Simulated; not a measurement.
# Ta3F: one candidate structure, part 4 of 4

Aim: relax Ta3F from this start, Ni3Sn (D0_19) type (P6_3/mmc, No. 194), and see where it ends.

DFT PBE, scalar-relativistic, plane waves, PAW.

### Step 7. Changed: ecutrho_ratio 12, occupations.method tetrahedron, eigensolver.kind davidson, width left out

input.yaml

```yaml
crystal:
  lattice:
    - [5.747021317, 0.0, 0.0]
    - [-2.8735106585, 4.9770664566, 0.0]
    - [0.0, 0.0, 4.7804672623]
  atoms:
    - { symbol: Ta, position: [0.8376718084, 0.6753436169, 0.25] }
    - { symbol: Ta, position: [0.1623281916, 0.8376718084, 0.75] }
    - { symbol: Ta, position: [0.3246563831, 0.1623281916, 0.25] }
    - { symbol: Ta, position: [0.1623281916, 0.3246563831, 0.75] }
    - { symbol: Ta, position: [0.8376718084, 0.1623281916, 0.25] }
    - { symbol: Ta, position: [0.6753436169, 0.8376718084, 0.75] }
    - { symbol: F, position: [0.3333333333, 0.6666666667, 0.25] }
    - { symbol: F, position: [0.6666666667, 0.3333333333, 0.75] }
basis:
  ecutwfc: 420
  ecutrho_ratio: 12
kpoints:
  mp_grid: { grid: [12, 12, 8] }
hamiltonian:
  xc: pbe
scf:
  occupations: { method: tetrahedron }
  eigensolver: { kind: davidson }
output:
  forces: true
  eigenvalues: true
  stress: true
```

On the command line:

```bash
$ dft run input.yaml --threads 1 --pin off --max-ram 2560MiB --backend cpu --events-out ev --progress --plain --runs-dir out
```

Standard output (excerpt; [...] marks lines left out):

```text
Warning: output.forces, output.stress, relax.cell or npt_langevin: where a Kohn–Sham band that disperses or a degenerate level is filled in part under the method tetrahedron, the forces or the stress that this run publishes need not agree with its energy (scf.occupations.method in the [...]
Warning: RAYON_NUM_THREADS=1 ignored (pool sized by the plan → 1); use --threads N
[...]
Pseudopotentials: kind: paw
Pseudopotential: Ta, paw, valence charge 13, recommended cutoff 420 eV (normal), Ta.paw
Pseudopotential: F, paw, valence charge 7, recommended cutoff 420 eV (normal), F.paw
[...]
  atom   2  Ta     0.00643341    -0.00371433     0.00000000
  atom   3  Ta     0.00643341     0.00371433     0.00000000
  atom   4  Ta    -0.00000000     0.00742867     0.00000000
  atom   5  Ta    -0.00643341     0.00371433     0.00000000
  atom   6  Ta    -0.00643341    -0.00371433     0.00000000
  atom   7  F      0.00000000     0.00000000     0.00000000
  atom   8  F      0.00000000    -0.00000000     0.00000000
[...]
--- Stress (GPa, compression-positive) ---
       -0.050959       0.000000       0.000000
       -0.000000      -0.050959       0.000000
        0.000000       0.000000       0.062025
  P = ⅓ Tr σ = -0.0133 GPa (-0.133 kbar)
--- Band table (eV; the first three rows and the last of 95) ---
[...]
```

Run time: 65 s. Hardware: 1 thread of Arm Neoverse V1, shared host; peak memory 0.93 GiB.

| run | ending | energy change | pressure (GPa) | gap (eV) | force (eV/Å) | cycles | time |
| --- | --- | --- | --- | --- | --- | --- | --- |
| step 6 | converged | 0 | 0.0 | 0.00 | 0.00 | - | 4.6 min |
| variant | converged | +0.4 meV/atom (σ→0) | 0.0 | 0.00 | 0.01 | 7 | 65 s |

Changing the numerical grids, smearing and solver leaves the energy as it was (+0.4 meV/atom).

### Step 8. Results

This closing draws on all 4 parts. Changes of volume or cell count from the first structure of part 1.

Formation energies count from the elements, computed with the same settings in runs not shown here.

```
                          quantity                                                                       value
                              cell  a = 5.747 Å, b = 5.747 Å, c = 4.780 Å, α = 90.00°, β = 90.00°, γ = 120.00°
                       space group                                                          P6_3/mmc (No. 194)
                            volume                                                               17.09 Å³/atom
                   gap on the mesh                                                                none (metal)
formation energy from the elements                                                              +0.279 eV/atom
```

**Reading.** The space group stayed P6_3/mmc, and from the first guess the volume went from 15.38 to 17.09 Å³/atom. The formation energy of +0.28 eV/atom is positive, so the elements lie lower than this structure; another structure of the compound can lie lower. The runs treat Ta without spin-orbit coupling.
